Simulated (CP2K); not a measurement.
**PBE0/TZV2P-MOLOPT-PBE0-GTH (core potential) run of GeSiH6 (SMILES [SiH3][GeH3])**

What is the energy change on altering one bond length of GeSiH6 at PBE0/TZV2P-MOLOPT-PBE0-GTH (core potential)? 

The results are computed with CP2K 2026.2.

**1. The molecule**

GeSiH6 has 8 atoms, charge 0, and is taken as a singlet. As SMILES, `[SiH3][GeH3]`. Geometry: relaxed at PBE0-D4/def2-TZVP.

Bond lengths: Si1–Ge2 2.378 Å, Si1–H3 1.487 Å, Si1–H4 1.487 Å, Si1–H5 1.487 Å, Ge2–H6 1.538 Å, Ge2–H7 1.538 Å, Ge2–H8 1.538 Å. Some angles: Si1–Ge2–H6 110.6°, Si1–Ge2–H7 110.6°, Si1–Ge2–H8 110.6°, Ge2–Si1–H3 110.1°, Ge2–Si1–H4 110.1°, Ge2–Si1–H5 110.1°, H6–Ge2–H7 108.3°, H6–Ge2–H8 108.3°, H7–Ge2–H8 108.3°, H3–Si1–H4 108.8°.

**2. The energy at PBE0/TZV2P-MOLOPT-PBE0-GTH (core potential)**

molecule.xyz reads:

```xyz
8

Si    -0.516700     0.386500    -1.010200
Ge     0.529700    -0.393800     0.977400
H     -1.894900     0.857200    -0.710900
H     -0.590800    -0.708400    -2.013300
H      0.260800     1.514500    -1.587400
H      0.619100     0.733600     2.019400
H      1.954300    -0.890500     0.679100
H     -0.269300    -1.556200     1.590100
```

gas.inp reads:

```
&GLOBAL
    PROJECT_NAME gas
    RUN_TYPE ENERGY
    PRINT_LEVEL MEDIUM
&END
&FORCE_EVAL
    METHOD QUICKSTEP
    &DFT
        BASIS_SET_FILE_NAME BASIS_MOLOPT_UZH
        BASIS_SET_FILE_NAME BASIS_ADMM_UZH
        POTENTIAL_FILE_NAME POTENTIAL_UZH
        CHARGE 0
        MULTIPLICITY 1
        ! Quickstep
        &QS
            METHOD GPW
            EPS_DEFAULT 1.0E-10
        &END
        ! plane-wave cutoff in Ry
        &MGRID
            CUTOFF 400
            REL_CUTOFF 50
            NGRIDS 4
        &END
        &POISSON
            PERIODIC NONE
            POISSON_SOLVER MULTIPOLE
        &END
        ! self-consistent field
        &SCF
            SCF_GUESS ATOMIC
            EPS_SCF 1.0E-06
            MAX_SCF 80
            ADDED_MOS 3
            &DIAGONALIZATION
                ALGORITHM STANDARD
            &END
            &MIXING
                METHOD DIRECT_P_MIXING
                ALPHA 0.4
            &END
        &END
        &XC
            &XC_FUNCTIONAL
                &PBE
                    SCALE_X 0.75
                    SCALE_C 1.0
                &END
            &END
            ! exact exchange
            &HF
                FRACTION 0.25
                &SCREENING
                    EPS_SCHWARZ 1.0E-09
                    SCREEN_ON_INITIAL_P F
                &END
                &INTERACTION_POTENTIAL
                    POTENTIAL_TYPE COULOMB
                &END
                &MEMORY
                    MAX_MEMORY 1050
                &END
            &END
        &END
        &AUXILIARY_DENSITY_MATRIX_METHOD
            ADMM_TYPE ADMMS
            EXCH_CORRECTION_FUNC PBEX
        &END
        ! extra output
        &PRINT
            &MOMENTS
                PERIODIC F
                REFERENCE COM
                MAX_MOMENT 1
            &END
            &MO ON
                ENERGIES T
                OCCUPATION_NUMBERS T
                NDIGITS 6
                &EACH
                    QS_SCF 0
                &END
                ADD_LAST NUMERIC
            &END
            &HIRSHFELD OFF
            &END
        &END
    &END
    ! atoms, cell and kinds
    &SUBSYS
        &CELL
            ABC [angstrom] 10.8 10.1 11
            PERIODIC NONE
        &END
        &TOPOLOGY
            COORD_FILE_NAME molecule.xyz
            COORD_FILE_FORMAT XYZ
            &CENTER_COORDINATES
            &END
        &END
        &KIND Si
            BASIS_SET ORB TZV2P-MOLOPT-PBE0-GTH-q4
            BASIS_SET AUX_FIT admm-tzp-q4
            POTENTIAL GTH-PBE0-q4
        &END
        &KIND Ge
            BASIS_SET ORB TZV2P-MOLOPT-PBE0-GTH-q4
            BASIS_SET AUX_FIT admm-tzp-q4
            POTENTIAL GTH-PBE0-q4
        &END
        &KIND H
            BASIS_SET ORB TZV2P-MOLOPT-PBE0-GTH-q1
            BASIS_SET AUX_FIT admm-tzp-q1
            POTENTIAL GTH-PBE0-q1
        &END
    &END
&END
```

The run is started by

```console
$ OMP_NUM_THREADS=1 cp2k.psmp -i gas.inp -o gas.out
```

Output:

```text
CP2K| version string:                                       CP2K version 2026.2
[...]
 GLOBAL| Method name                                                        CP2K
[...]
 GLOBAL| Run type                                                         ENERGY
[...]
 DFT| Spin restricted Kohn-Sham (RKS) calculation                            RKS
 DFT| Multiplicity                                                             1
[...]
 DFT| Charge                                                                   0
[...]
 FUNCTIONAL| PBE:
 QS| Method:                                                                 GPW
[...]
 QS| Density cutoff [a.u.]:                                                200.0
[...]
 QS| Relative density cutoff [a.u.]:                                        25.0
[...]
                             - Atoms:                                          8
[...]
                             - Spherical basis functions:                    142
[...]
 Number of electrons:                                                         14
[...]
     1 P_Mix/Diag. 0.40E+00    4.1     3.08828370        -9.8612802958 -9.86E+00
[...]
    14 DIIS/Diag.  0.46E-06    3.1     0.00000043       -11.3659281204 -2.19E-12
  *** SCF run converged in    14 steps ***
[...]
  Overlap energy of the core charge distribution:               0.00000139889976
  Self energy of the core charge distribution:                -27.03522476946570
  Core Hamiltonian energy:                                      6.97549069416406
  Hartree energy:                                              13.11862427523024
  Exchange-correlation energy:                                 -3.40986941766758
  Hartree-Fock Exchange energy:                                -1.01495030160204
  Total energy:                                               -11.36592812044126
[...]
                     Mulliken Population Analysis
 #  Atom  Element  Kind  Atomic population                           Net charge
       1     Si       1          3.689122                              0.310878
       2     Ge       2          4.088721                             -0.088721
       3     H        3          1.056728                             -0.056728
       4     H        3          1.056931                             -0.056931
       5     H        3          1.056804                             -0.056804
       6     H        3          1.017384                             -0.017384
       7     H        3          1.017095                             -0.017095
       8     H        3          1.017215                             -0.017215
 # Total charge                             14.000000                 -0.000000
[...]
  Dipole moment [Debye]
    X= -0.3912376E-01 Y=  0.2875275E-01 Z= -0.7537831E-01  Total=      0.0896620
 ENERGY| Total FORCE_EVAL ( QS ) energy [hartree]            -11.365928120441264
[...]
```

It took 49 s on 1 thread of Arm Neoverse V1, shared host; peak memory 1.1 GiB.

**3. The distorted shape**

job.inp reads:

```
&GLOBAL
  PROJECT job
  RUN_TYPE ENERGY
  PRINT_LEVEL MEDIUM
&END GLOBAL

&FORCE_EVAL
  METHOD QS
  &DFT
    BASIS_SET_FILE_NAME BASIS_MOLOPT_UZH
    BASIS_SET_FILE_NAME BASIS_ADMM_UZH
    POTENTIAL_FILE_NAME POTENTIAL_UZH
    CHARGE 0
    MULTIPLICITY 1
    # Quickstep
    &QS
      METHOD GPW
      EPS_DEFAULT 1.0E-10
    &END QS
    &MGRID
      CUTOFF 400
      REL_CUTOFF 50
      NGRIDS 4
    &END MGRID
    &POISSON
      PERIODIC NONE
      POISSON_SOLVER MULTIPOLE
    &END POISSON
    # self-consistent field
    &SCF
      SCF_GUESS ATOMIC
      EPS_SCF 1.0E-06
      MAX_SCF 80
      ADDED_MOS 5
      &DIAGONALIZATION
        ALGORITHM STANDARD
      &END DIAGONALIZATION
      &MIXING
        METHOD DIRECT_P_MIXING
        ALPHA 0.4
      &END MIXING
    &END SCF
    # functional
    &XC
      &XC_FUNCTIONAL
        &PBE
          SCALE_X 0.75
          SCALE_C 1.0
        &END PBE
      &END XC_FUNCTIONAL
      &HF
        FRACTION 0.25
        &SCREENING
          EPS_SCHWARZ 1.0E-09
          SCREEN_ON_INITIAL_P F
        &END SCREENING
        &INTERACTION_POTENTIAL
          POTENTIAL_TYPE COULOMB
        &END INTERACTION_POTENTIAL
        &MEMORY
          MAX_MEMORY 1050
        &END MEMORY
      &END HF
    &END XC
    &AUXILIARY_DENSITY_MATRIX_METHOD
      ADMM_TYPE ADMMS
      EXCH_CORRECTION_FUNC PBEX
    &END AUXILIARY_DENSITY_MATRIX_METHOD
    &PRINT
      &MOMENTS
        PERIODIC F
        REFERENCE COM
        MAX_MOMENT 1
      &END MOMENTS
      &MO ON
        ENERGIES T
        OCCUPATION_NUMBERS T
        NDIGITS 6
        &EACH
          QS_SCF 0
        &END EACH
        ADD_LAST NUMERIC
      &END MO
      &HIRSHFELD OFF
      &END HIRSHFELD
    &END PRINT
  &END DFT
  &SUBSYS
    # box in angstrom
    &CELL
      ABC [angstrom] 10.8 10.6 11
      PERIODIC NONE
    &END CELL
    &COORD
      Si    -0.905431    -0.177473    -0.721614
      Ge     0.140969    -0.957773     1.265986
      H     -2.283631     0.293227    -0.422314
      H     -0.979531    -1.272373    -1.724714
      H      0.260800     1.514500    -1.587400
      H      0.230369     0.169627     2.307986
      H      1.565569    -1.454473     0.967686
      H     -0.658031    -2.120173     1.878686
    &END COORD
    &TOPOLOGY
      &CENTER_COORDINATES
      &END CENTER_COORDINATES
    &END TOPOLOGY
    &KIND Si
      BASIS_SET ORB TZV2P-MOLOPT-PBE0-GTH-q4
      BASIS_SET AUX_FIT admm-tzp-q4
      POTENTIAL GTH-PBE0-q4
    &END KIND
    &KIND Ge
      BASIS_SET ORB TZV2P-MOLOPT-PBE0-GTH-q4
      BASIS_SET AUX_FIT admm-tzp-q4
      POTENTIAL GTH-PBE0-q4
    &END KIND
    &KIND H
      BASIS_SET ORB TZV2P-MOLOPT-PBE0-GTH-q1
      BASIS_SET AUX_FIT admm-tzp-q1
      POTENTIAL GTH-PBE0-q1
    &END KIND
  &END SUBSYS
&END FORCE_EVAL
```

The run is started by

```console
$ OMP_NUM_THREADS=1 cp2k.psmp job.inp > job.out
```

Output (excerpt; [...] marks lines left out):

```text
CP2K| version string:                                       CP2K version 2026.2
[...]
 GLOBAL| Method name                                                        CP2K
[...]
 GLOBAL| Run type                                                         ENERGY
[...]
 DFT| Spin restricted Kohn-Sham (RKS) calculation                            RKS
 DFT| Multiplicity                                                             1
[...]
 DFT| Charge                                                                   0
[...]
 FUNCTIONAL| PBE:
 QS| Method:                                                                 GPW
[...]
 QS| Density cutoff [a.u.]:                                                200.0
[...]
 QS| Relative density cutoff [a.u.]:                                        25.0
[...]
                             - Atoms:                                          8
[...]
                             - Spherical basis functions:                    142
[...]
 Number of electrons:                                                         14
[...]
     1 P_Mix/Diag. 0.40E+00    4.1     2.45338119        -9.9396796964 -9.94E+00
[...]
    15 DIIS/Diag.  0.16E-06    3.3     0.00000023       -11.2929573780 -2.07E-12
  *** SCF run converged in    15 steps ***
[...]
  Overlap energy of the core charge distribution:               0.00000138582457
  Self energy of the core charge distribution:                -27.03522476946570
  Core Hamiltonian energy:                                      6.74098663958884
  Hartree energy:                                              13.31013692353487
  Exchange-correlation energy:                                 -3.32596421822408
  Hartree-Fock Exchange energy:                                -0.98289333924237
  Total energy:                                               -11.29295737798386
[...]
                     Mulliken Population Analysis
 #  Atom  Element  Kind  Atomic population                           Net charge
       1     Si       1          3.760218                              0.239782
       2     Ge       2          4.068915                             -0.068915
       3     H        3          1.042980                             -0.042980
[...]
  Dipole moment [Debye]
    X= -0.4995458E+00 Y= -0.8829754E+00 Z=  0.5622885E+00  Total=      1.1598965
 ENERGY| Total FORCE_EVAL ( QS ) energy [hartree]            -11.292957377983864
[...]
```

It took 51 s on 1 thread of Arm Neoverse V1, shared host; peak memory 1.1 GiB.

**4. Summary of results**

At PBE0/TZV2P-MOLOPT-PBE0-GTH (core potential):

| quantity | value |
| --- | --- |
| first shape: total energy | -11.36593 Eh |
| first shape: dipole moment | 0.09 D |
| first shape: HOMO energy | -8.26 eV |
| first shape: LUMO energy | 0.56 eV |
| first shape: HOMO–LUMO gap | 8.82 eV |
| distorted shape: total energy | -11.29296 Eh |
| distorted shape: dipole moment | 1.16 D |
| distorted shape: HOMO energy | -7.83 eV |
| distorted shape: LUMO energy | -1.60 eV |
| distorted shape: HOMO–LUMO gap | 6.23 eV |
| energy change with the Si1–H5 bond stretched from 1.487 to 2.230 Å | 1.986 eV |

With the Si1–H5 bond stretched from 1.487 to 2.230 Å the energy rises by 1.99 eV (192 kJ/mol).
